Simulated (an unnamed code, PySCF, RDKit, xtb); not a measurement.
**C6H9ClF+: which of the isomers drawn lies lowest?**

Which of a sample of isomers of C6H9ClF+ (charge +1) is the most stable in the gas at 298.15 K, and what are its properties? The sample is small against all isomers, and the most stable one of this formula need not be in it.

The funnel: GFN2-xTB relaxations, single points with a density functional, relaxations at B3LYP/def2-SVP, harmonic vibrations (at GFN2-xTB), and a last energy at a higher level. All values are calculated.

1 further run of the same task is left out (set aside as unsound or not needed).

### Step 1. Candidates

Isomers were taken from a list of plausible structures; this is a sample, not all of them. That gives 14 candidates.

| label | SMILES | spin |
| --- | --- | --- |
| c083 | C[CH+]/C=C\[C@H](F)CCl | singlet |
| c144 | CC[C+](C)/C(Cl)=C\F | singlet |
| c169 | C[C@@]1(F)C[CH+][C@H](Cl)C1 | singlet |
| c357 | C[C+]1CC[C@](F)(Cl)C1 | singlet |
| c418 | CC[C+](C)/C(Cl)=C/F | singlet |
| c432 | C[C+]1C[C@@H](Cl)C[C@H]1F | singlet |
| c450 | C[C+]1C[C@@H](F)[C@H](Cl)C1 | singlet |
| c580 | CCC[C+](Cl)/C=C\F | singlet |
| c644 | C[C@@]1(F)C[CH+][C@@H](Cl)C1 | singlet |
| c682 | C[C+]1C[C@@H](Cl)C[C@@H]1F | singlet |
| c756 | CCC[C+](Cl)/C=C/F | singlet |
| c781 | C[C+]1C[C@@H](Cl)[C@@H](F)C1 | singlet |
| c897 | C[CH+]/C(CC)=C(/F)Cl | singlet |
| c925 | C[CH+]/C(CC)=C(\F)Cl | singlet |

Candidates are built by distance geometry, with a force field where one applies, in up to four conformers (letters a to d).

### Step 2. Cheap relaxation of all starts

All 44 starts are relaxed the same way. One of them, c644b (taken from a list of plausible isomers, embedded by distance geometry and MMFF94), in full:

Contents of start.xyz:

```xyz
17
c644b
C     -0.347174     0.234982    -0.832659
C      0.563007    -0.129720    -2.010664
C      0.809376     1.107920    -2.902968
C      2.101988     1.637922    -2.502740
C      2.820904     0.710747    -1.502726
C      1.929536    -0.571731    -1.612093
Cl     2.874311     1.429455     0.113153
F      0.011122    -1.060804    -2.764465
H     -0.430082    -0.686551    -0.199514
H     -0.011310     1.080608    -0.258955
H     -1.372238     0.432367    -1.218400
H      0.001532     1.882461    -2.858432
H      0.928415     0.834521    -3.977442
H      2.518677     2.615247    -2.778659
H      3.845549     0.522825    -1.777396
H      2.385385    -1.190432    -2.381826
H      1.948586    -1.124399    -0.713431
```

Started as:

```console
$ xtb start.xyz --gfn 2 --opt --chrg 1
```

Standard output, shortened:

```text
* xtb version 6.7.1
[...]
          :  # basis functions                  47          :
[...]
          :  # electrons                        46          :
[...]
          :  Hamiltonian                  GFN2-xTB          :
[...]
          :  net charge                          1          :
          :  unpaired electrons                  0          :
[...]
   *** convergence criteria satisfied after 20 iterations ***
[...]
   *** GEOMETRY OPTIMIZATION CONVERGED AFTER 19 ITERATIONS ***
[...]
   *** convergence criteria satisfied after 3 iterations ***
[...]
         ::                     SUMMARY                     ::
         :::::::::::::::::::::::::::::::::::::::::::::::::::::
         :: total energy             -26.247537548799 Eh    ::
         :: gradient norm              0.000641913602 Eh/a0 ::
         :: HOMO-LUMO gap              3.885143132617 eV    ::
         ::.................................................::
         :: SCC energy               -26.504594776330 Eh    ::
         :: -> isotropic ES            0.114503243506 Eh    ::
         :: -> anisotropic ES         -0.007368355579 Eh    ::
         :: -> anisotropic XC          0.006629685730 Eh    ::
         :: -> dispersion             -0.011665452386 Eh    ::
         :: repulsion energy           0.257057227531 Eh    ::
         :: add. restraining           0.000000000000 Eh    ::
         :: total charge               1.000000000000 e     ::
         :::::::::::::::::::::::::::::::::::::::::::::::::::::
[...]
        23        2.0000           -0.6014351             -16.3659 (HOMO)
        24                         -0.4586587             -12.4807 (LUMO)
[...]
          | TOTAL ENERGY              -26.247537548799 Eh   |
          | GRADIENT NORM               0.000641913602 Eh/α |
          | HOMO-LUMO GAP               3.885143132617 eV   |
           -------------------------------------------------
[...]
```

### Step 3. What the search left

44 of the 44 relaxations converged; 6 ended on a minimum already found. 38 distinct structures remain, the lowest 22 here:

| label | start | SMILES after | spin | energy (kcal/mol) | note |
| --- | --- | --- | --- | --- | --- |
| c357c | drawn | C[C+]1CC[C@](F)(Cl)C1 | singlet | 0.0 |  |
| c357d | drawn | C[C+]1CC[C@](F)(Cl)C1 | singlet | 0.2 |  |
| c357b | drawn | C[C+]1CC[C@](F)(Cl)C1 | singlet | 0.8 |  |
| c357a | drawn | C[C+]1CC[C@](F)(Cl)C1 | singlet | 0.9 |  |
| c450a | drawn | C[C+]1C[C@@H](F)[C@H](Cl)C1 | singlet | 1.9 |  |
| c450b | drawn | C[C+]1C[C@@H](F)[C@H](Cl)C1 | singlet | 1.9 |  |
| c169a | drawn | C[C@@]1(F)C[C@@H]2[Cl+][C@@H]2C1 | singlet | 2.8 | bonds changed |
| c781b | drawn | C[C+]1C[C@@H](Cl)[C@@H](F)C1 | singlet | 5.1 |  |
| c781a | drawn | C[C+]1C[C@@H](Cl)[C@@H](F)C1 | singlet | 5.7 |  |
| c644b | drawn | C[C@]1(F)C[C@@H]2[Cl+][C@@H]2C1 | singlet | 5.8 | bonds changed |
| c682c | drawn | C[C+]1C[C@@H](Cl)C[C@@H]1F | singlet | 7.9 |  |
| c432b | drawn | C[C+]1C[C@@H](Cl)C[C@H]1F | singlet | 9.3 |  |
| c682a | drawn | C[C+]1C[C@@H](Cl)C[C@@H]1F | singlet | 13.0 |  |
| c682b | drawn | C[C+]1C[C@@H](Cl)C[C@@H]1F | singlet | 13.2 |  |
| c925a | drawn | C[CH+]/C(CC)=C(\F)Cl | singlet | 20.0 |  |
| c644a | drawn | C[C@@]1(F)C[CH+][C@@H](Cl)C1 | singlet | 20.3 |  |
| c897a | drawn | C[CH+]/C(CC)=C(/F)Cl | singlet | 21.4 |  |
| c925b | drawn | C[CH+]/C(CC)=C(\F)Cl | singlet | 21.7 |  |
| c580d | drawn | CCC[C+](Cl)/C=C\F | singlet | 21.8 |  |
| c580b | drawn | CCC[C+](Cl)/C=C\F | singlet | 22.0 |  |
| c580a | drawn | CCC[C+](Cl)/C=C\F | singlet | 22.1 |  |
| c169b | drawn | C[C@@]1(F)C[CH+][C@H](Cl)C1 | singlet | 22.1 |  |

### Step 4. Single points on the low minima

A choice of the minima (the low ones first, few conformers of a pattern, up to a cap) and the lowest that fell apart get a single point at r2SCAN-D4/def2-SVP on the tight-binding geometry, and one at HF/STO-3G for comparison. The lowest singlets are also tried as triplets at the same geometry (label ending in t). Within 30 kcal/mol but not screened, among others: c357b, c357a, c682b, c580b, c580a, c169b, c756d, c580c, c144c, c756c and 8 more. The first, c357c:

Contents of input.yaml:

```yaml
crystal:
  periodic: [false, false, false]
  atoms:
    - {symbol: C, position_ang: [0.887417, 2.126695, -2.371213]}
    - {symbol: C, position_ang: [1.388505, 1.186178, -1.398030]}
    - {symbol: C, position_ang: [2.327618, 0.114282, -1.688480]}
    - {symbol: C, position_ang: [2.606022, -0.611856, -0.372199]}
    - {symbol: C, position_ang: [1.423020, -0.229119, 0.524571]}
    - {symbol: C, position_ang: [0.966229, 1.145877, -0.009994]}
    - {symbol: Cl, position_ang: [0.055058, -1.389713, 0.379907]}
    - {symbol: F, position_ang: [1.773974, -0.156027, 1.824784]}
    - {symbol: H, position_ang: [-0.100097, 1.776008, -2.703171]}
    - {symbol: H, position_ang: [0.691417, 3.108536, -1.936726]}
    - {symbol: H, position_ang: [1.512894, 2.203685, -3.258248]}
    - {symbol: H, position_ang: [3.229710, 0.466367, -2.199328]}
    - {symbol: H, position_ang: [1.856952, -0.554964, -2.423202]}
    - {symbol: H, position_ang: [2.699097, -1.688930, -0.488145]}
    - {symbol: H, position_ang: [3.520283, -0.243083, 0.097531]}
    - {symbol: H, position_ang: [1.505281, 1.915826, 0.563734]}
    - {symbol: H, position_ang: [-0.095070, 1.360006, 0.149429]}
basis:
  gaussian: {orbitals: def2-SVP}
total_charge: 1
hamiltonian: {xc: {name: r2SCAN}, dispersion: d4}
scf: {lower_state_search: off}
```

Started as:

```console
$ dft run input.yaml --threads 4 --pin off --max-ram 7830MiB --events-out events.jsonl --progress --plain --runs-dir runs
```

Standard output, shortened:

```text
Warning: RAYON_NUM_THREADS=4 ignored (pool sized by the plan → 4); use --threads N
Functional definition: r2SCAN
  name "r2SCAN"
[...]
1813 factors; their error is unknown
[...]
mean field -21583.83691362 eV, -793.1913765253 hartree, gradient 4.3e-6 eV, S^2 0.000000; 0 other end points of the search recorded, 0 dependent functions left out
reference -21583.83692329 eV, -793.1913768808 hartree; 35, 35 occupied and 126, 126 virtual orbitals, 1813 factors
Total energy: -21583.94554252 eV, -793.1953685637 hartree
Checks for a lower state left out: stability, starts, cluster_reference, orbital_swaps, neighbouring_geometries, increment
```

Run time: 2.7 s. Hardware: 4 threads of Arm Neoverse V1, shared host; peak memory 0.23 GiB.

Relative energies in kcal/mol, each column from its lowest structure that stays in one piece:

| label | SMILES | spin | GFN2-xTB | HF/STO-3G | r2SCAN-D4/def2-SVP |
| --- | --- | --- | --- | --- | --- |
| c357c | C[C+]1CC[C@](F)(Cl)C1 | singlet | 0.0 | 0.0 | 0.0 |
| c357d | C[C+]1CC[C@](F)(Cl)C1 | singlet | 0.2 | 0.0 | 0.2 |
| c450b | C[C+]1C[C@@H](F)[C@H](Cl)C1 | singlet | 1.9 | 3.9 | 2.3 |
| c450a | C[C+]1C[C@@H](F)[C@H](Cl)C1 | singlet | 1.9 | 4.0 | 2.3 |
| c781b | C[C+]1C[C@@H](Cl)[C@@H](F)C1 | singlet | 5.1 | 5.4 | 5.4 |
| c925a | C[CH+]/C(CC)=C(\F)Cl | singlet | 20.0 | 29.7 | 6.1 |
| c781a | C[C+]1C[C@@H](Cl)[C@@H](F)C1 | singlet | 5.7 | 6.7 | 6.3 |
| c897a | C[CH+]/C(CC)=C(/F)Cl | singlet | 21.4 | 29.2 | 6.6 |
| c682c | C[C+]1C[C@@H](Cl)C[C@@H]1F | singlet | 7.9 | 8.7 | 7.3 |
| c432b | C[C+]1C[C@@H](Cl)C[C@H]1F | singlet | 9.3 | 11.0 | 10.1 |
| c925b | C[CH+]/C(CC)=C(\F)Cl | singlet | 21.7 | 32.6 | 10.2 |
| c169a | C[C@@]1(F)C[C@@H]2[Cl+][C@@H]2C1 | singlet | 2.8 | 15.8 | 10.2 |
| c580d | CCC[C+](Cl)/C=C\F | singlet | 21.8 | 33.3 | 12.1 |
| c644b | C[C@]1(F)C[C@@H]2[Cl+][C@@H]2C1 | singlet | 5.8 | 16.9 | 13.1 |
| c682a | C[C+]1C[C@@H](Cl)C[C@@H]1F | singlet | 13.0 | 13.3 | 15.0 |
| c644a | C[C@@]1(F)C[CH+][C@@H](Cl)C1 | singlet | 20.3 | 26.7 | 20.7 |
| c357ct | C[C+]1CC[C@](F)(Cl)C1 | triplet | – | – | 75.4 |
| c450bt | C[C+]1C[C@@H](F)[C@H](Cl)C1 | triplet | – | – | 79.0 |

Measured from c357c, GFN2-xTB misplaces c897a by 15 kcal/mol against r2SCAN-D4/def2-SVP, so minima dropped on its energies alone could hide the lowest isomer.

### Step 5. Refinement at B3LYP/def2-SVP

6 candidates are relaxed at B3LYP/def2-SVP (chosen among the lowest in one piece, one conformer a pattern). The first, c357c:

input.yaml, as its differences from that of step 4:

```diff
@@ -23,3 +23,4 @@
 total_charge: 1
-hamiltonian: {xc: {name: r2SCAN}, dispersion: d4}
+hamiltonian: {xc: {name: B3LYP}}
 scf: {lower_state_search: off}
+relax: {f_tol: 0.006}
```

Started as:

```console
$ dft run input.yaml --threads 4 --pin off --max-ram 7830MiB --events-out events.jsonl --progress --plain --runs-dir runs
```

Standard output, shortened:

```text
Warning: RAYON_NUM_THREADS=4 ignored (pool sized by the plan → 4); use --threads N
[...]
Functional definition: B3LYP
  name "B3LYP"
[...]
1812 factors; integrals over basis functions are off by at most 3.0e-4 eV
[...]
mean field -21589.92345141 eV, -793.4150526635 hartree, gradient 5.9e-6 eV, S^2 0.000000; 0 other end points of the search recorded, 0 dependent functions left out
[...]
Atom 13 at     2.809513    -1.669502    -0.414179 Å, force    -0.000458     0.001790     0.001287 eV/Å
Atom 14 at     3.508190    -0.132789     0.155634 Å, force    -0.000659     0.002586    -0.000684 eV/Å
Atom 15 at     1.672804     1.884922     0.496943 Å, force    -0.000835    -0.001951    -0.001861 eV/Å
Atom 16 at    -0.039992     1.489951     0.239343 Å, force    -0.000099    -0.003756     0.000512 eV/Å
Dipole moment:     0.314344     1.088216    -1.188285 e Å
Checks for a lower state left out: stability, starts, cluster_reference, orbital_swaps, neighbouring_geometries, increment
```

Wall time 29 s (4 threads of Arm Neoverse V1, shared host); peak memory 0.47 GiB.

Energy change by step (eV): 0.0000, -0.0642, -0.0822, -0.0881, -0.0911, -0.0921, -0.0925, -0.0926, -0.0926.

After the run. Some bond lengths: C1–C2 1.456 Å, C2–C3 1.472 Å, C3–C4 1.535 Å, C4–C5 1.536 Å, C2–C6 1.463 Å, C5–C6 1.547 Å, C5–Cl7 1.804 Å, C5–F8 1.344 Å, C1–H9 1.116 Å, C1–H10 1.103 Å, C1–H11 1.098 Å, C3–H12 1.105 Å, C3–H13 1.116 Å, C4–H14 1.097 Å, C4–H15 1.102 Å, C6–H16 1.120 Å. Some angles: C1–C2–C3 125.2°, C1–C2–C6 124.7°, C3–C2–C6 110.0°, C2–C3–C4 106.7°, C3–C4–C5 103.3°, C4–C5–C6 103.5°, C4–C5–Cl7 111.0°, C4–C5–F8 113.0°, C6–C5–Cl7 108.0°, C6–C5–F8 111.7°.

### Step 6. The relaxed candidates

| label | spin | r2SCAN-D4/def2-SVP (kcal/mol) | B3LYP/def2-SVP, relaxed (kcal/mol) | time |
| --- | --- | --- | --- | --- |
| c357c | singlet | 0.0 | 0.0 | 29 s |
| c450b | singlet | 2.3 | 1.6 | 32 s |
| c925a | singlet | 6.1 | 3.0 | 30 s |
| c897a | singlet | 6.6 | 3.6 | 34 s |
| c781b | singlet | 5.4 | 4.7 | 28 s |
| c682c | singlet | 7.3 | 6.8 | 29 s |

c357c: Some bond lengths: C1–C2 1.456 Å, C2–C3 1.472 Å, C3–C4 1.535 Å, C4–C5 1.536 Å, C2–C6 1.463 Å, C5–C6 1.547 Å, C5–Cl7 1.804 Å, C5–F8 1.344 Å, C1–H9 1.116 Å, C1–H10 1.103 Å, C1–H11 1.098 Å, C3–H12 1.105 Å, C3–H13 1.116 Å, C4–H14 1.097 Å, C4–H15 1.102 Å, C6–H16 1.120 Å. Some angles: C1–C2–C3 125.2°, C1–C2–C6 124.7°, C3–C2–C6 110.0°, C2–C3–C4 106.7°, C3–C4–C5 103.3°, C4–C5–C6 103.5°, C4–C5–Cl7 111.0°, C4–C5–F8 113.0°, C6–C5–Cl7 108.0°, C6–C5–F8 111.7°.

c450b: Some bond lengths: C1–C2 1.454 Å, C2–C3 1.474 Å, C3–C4 1.538 Å, C4–C5 1.538 Å, C2–C6 1.468 Å, C5–C6 1.538 Å, C5–Cl7 1.798 Å, C4–F8 1.379 Å, C1–H9 1.099 Å, C1–H10 1.117 Å, C1–H11 1.101 Å, C3–H12 1.114 Å, C3–H13 1.103 Å, C4–H14 1.099 Å, C5–H15 1.097 Å, C6–H16 1.101 Å. Some angles: C1–C2–C3 125.4°, C1–C2–C6 124.7°, C3–C2–C6 109.9°, C2–C3–C4 105.3°, C3–C4–C5 103.3°, C3–C4–F8 107.7°, C5–C4–F8 107.6°, C4–C5–C6 102.2°, C4–C5–Cl7 110.2°, C6–C5–Cl7 109.6°.

c925a: Bond lengths: C1–C2 1.466 Å, C2–C3 1.392 Å, C3–C4 1.516 Å, C4–C5 1.538 Å, C3–C6 1.410 Å, C6–Cl7 1.672 Å, C6–F8 1.293 Å, C1–H9 1.108 Å, C1–H10 1.095 Å, C1–H11 1.109 Å, C2–H12 1.096 Å, C4–H13 1.100 Å, C4–H14 1.100 Å, C5–H15 1.100 Å, C5–H16 1.101 Å, C5–H17 1.101 Å. Some angles: C1–C2–C3 126.9°, C2–C3–C4 124.1°, C2–C3–C6 115.1°, C4–C3–C6 120.7°, C3–C4–C5 113.4°, C3–C6–Cl7 124.7°, C3–C6–F8 121.5°, Cl7–C6–F8 113.9°, C1–C2–H12 115.4°, C3–C2–H12 117.7°.

c897a: Bond lengths: C1–C2 1.467 Å, C2–C3 1.389 Å, C3–C4 1.520 Å, C4–C5 1.537 Å, C3–C6 1.411 Å, C6–Cl7 1.681 Å, C6–F8 1.288 Å, C1–H9 1.109 Å, C1–H10 1.095 Å, C1–H11 1.108 Å, C2–H12 1.097 Å, C4–H13 1.100 Å, C4–H14 1.100 Å, C5–H15 1.101 Å, C5–H16 1.101 Å, C5–H17 1.100 Å. Some angles: C1–C2–C3 127.0°, C2–C3–C4 124.5°, C2–C3–C6 117.6°, C4–C3–C6 117.8°, C3–C4–C5 113.3°, C3–C6–Cl7 128.2°, C3–C6–F8 118.4°, Cl7–C6–F8 113.4°, C1–C2–H12 115.4°, C3–C2–H12 117.6°.

### Step 7. Are they minima? Harmonic frequencies

The lowest few in one piece go on as finalists (c682c drops out). In this search the thermal terms come from GFN2-xTB at its own nearest minimum. The first, c357c:

Contents of start.xyz:

```xyz
17
c357c
C      0.877920     2.129483    -2.376643
C      1.388699     1.186411    -1.392580
C      2.336928     0.095663    -1.673430
C      2.631863    -0.590312    -0.332280
C      1.395665    -0.254858     0.515132
C      0.982070     1.148280     0.012765
Cl     0.041643    -1.393387     0.163117
F      1.647526    -0.255777     1.834899
H     -0.114799     1.712682    -2.670937
H      0.643304     3.112887    -1.936851
H      1.491239     2.209843    -3.284054
H      3.201255     0.428263    -2.276729
H      1.774480    -0.571993    -2.368930
H      2.809513    -1.669502    -0.414179
H      3.508190    -0.132789     0.155634
H      1.672804     1.884922     0.496943
H     -0.039992     1.489951     0.239343
```

Started as:

```console
$ xtb start.xyz --gfn 2 --ohess tight --chrg 1
```

Standard output, shortened:

```text
[...]
         ::                     SUMMARY                     ::
         :::::::::::::::::::::::::::::::::::::::::::::::::::::
         :: total energy             -26.256841223147 Eh    ::
         :: gradient norm              0.000226208940 Eh/a0 ::
         :: HOMO-LUMO gap              1.246224940507 eV    ::
         ::.................................................::
         :: SCC energy               -26.524451059546 Eh    ::
         :: -> isotropic ES            0.118926695817 Eh    ::
         :: -> anisotropic ES         -0.022011321117 Eh    ::
         :: -> anisotropic XC          0.003630028842 Eh    ::
         :: -> dispersion             -0.011051432857 Eh    ::
         :: repulsion energy           0.267609836399 Eh    ::
         :: add. restraining           0.000000000000 Eh    ::
         :: total charge               1.000000000002 e     ::
         :::::::::::::::::::::::::::::::::::::::::::::::::::::
[...]
          | TOTAL ENERGY              -26.256841223345 Eh   |
          | TOTAL ENTHALPY            -26.115767072667 Eh   |
          | TOTAL FREE ENERGY         -26.159109003293 Eh   |
          | GRADIENT NORM               0.000226733983 Eh/α |
[...]
```

### Step 8. Thermal terms of the finalists

As xtb prints them, at 298.15 K, with its own treatment of low modes:

| label | SMILES | spin | lowest mode (cm⁻¹) | zero-point (kcal/mol) | G − E (kcal/mol) |
| --- | --- | --- | --- | --- | --- |
| c357c | C[C+]1CC[C@](F)(Cl)C1 | singlet | 70 | 82.5 | 61.3 |
| c450b | C[C+]1C[C@@H](F)[C@H](Cl)C1 | singlet | 72 | 82.5 | 61.2 |
| c925a | C[CH+]/C(CC)=C(\F)Cl | singlet | 63 | 83.2 | 61.0 |
| c897a | C[CH+]/C(CC)=C(/F)Cl | singlet | 58 | 83.1 | 60.8 |
| c781b | C[C+]1C[C@@H](Cl)[C@@H](F)C1 | singlet | 78 | 82.5 | 61.3 |

### Step 9. Last filter: a higher level

Single points at CCSD(T)/def2-SVP + MP2/def2-TZVPP - MP2/def2-SVP on the refined geometries decide the order.

c357c, CCSD(T)/def2-SVP:

Contents of input.yaml:

```yaml
crystal:
  periodic: [false, false, false]
  atoms:
    - {symbol: C, position_ang: [0.877920, 2.129483, -2.376643]}
    - {symbol: C, position_ang: [1.388699, 1.186411, -1.392580]}
    - {symbol: C, position_ang: [2.336928, 0.095663, -1.673430]}
    - {symbol: C, position_ang: [2.631863, -0.590312, -0.332280]}
    - {symbol: C, position_ang: [1.395665, -0.254858, 0.515132]}
    - {symbol: C, position_ang: [0.982070, 1.148280, 0.012765]}
    - {symbol: Cl, position_ang: [0.041643, -1.393387, 0.163117]}
    - {symbol: F, position_ang: [1.647526, -0.255777, 1.834899]}
    - {symbol: H, position_ang: [-0.114799, 1.712682, -2.670937]}
    - {symbol: H, position_ang: [0.643304, 3.112887, -1.936851]}
    - {symbol: H, position_ang: [1.491239, 2.209843, -3.284054]}
    - {symbol: H, position_ang: [3.201255, 0.428263, -2.276729]}
    - {symbol: H, position_ang: [1.774480, -0.571993, -2.368930]}
    - {symbol: H, position_ang: [2.809513, -1.669502, -0.414179]}
    - {symbol: H, position_ang: [3.508190, -0.132789, 0.155634]}
    - {symbol: H, position_ang: [1.672804, 1.884922, 0.496943]}
    - {symbol: H, position_ang: [-0.039992, 1.489951, 0.239343]}
basis:
  gaussian:
    orbitals: def2-SVP
total_charge: 1
correlation:
  method: ccsd_t
  frozen_orbitals: {Cl: 5, C: 1, F: 1, H: 0}
```

Started as:

```console
$ dft run input.yaml --threads 4 --pin off --max-ram 7830MiB --events-out events.jsonl --progress --plain --runs-dir runs
```

Standard output, shortened:

```text
Warning: RAYON_NUM_THREADS=4 ignored (pool sized by the plan → 4); use --threads N
Functional definition: HF
  name "HF"
[...]
1634 factors; integrals over basis functions are off by at most 1.5e-3 eV
[...]
mean field -21516.30396852 eV, -790.7095865684 hartree, gradient 1.3e-6 eV, S^2 0.000000; 0 other end points of the search recorded, 0 dependent functions left out
12 core orbitals not correlated: weight in the atoms' cores, before any rotation towards them, 1.000 or more for the frozen orbitals, at most 0.000 for the correlated occupied ones
reference -21516.30396852 eV, -790.7095865684 hartree; 23, 23 occupied and 126, 126 virtual orbitals, 1634 factors
second order -30.43419387 eV of doubles, -0.00000000 eV of singles
cycle   1  -31.56219657 eV  change    -1.1e0 eV  update   1.2e-1
[...]
cycle  11  -32.48923189 eV  change    3.6e-5 eV  update   3.2e-5
perturbative correction -1.02340821 eV, -0.0376095581 hartree
Total energy: -21549.81660862 eV, -791.9411533766 hartree
```

Run time: 67 s. Hardware: 4 threads of Arm Neoverse V1, shared host; peak memory 1.8 GiB.

[end of part 1 of 2]
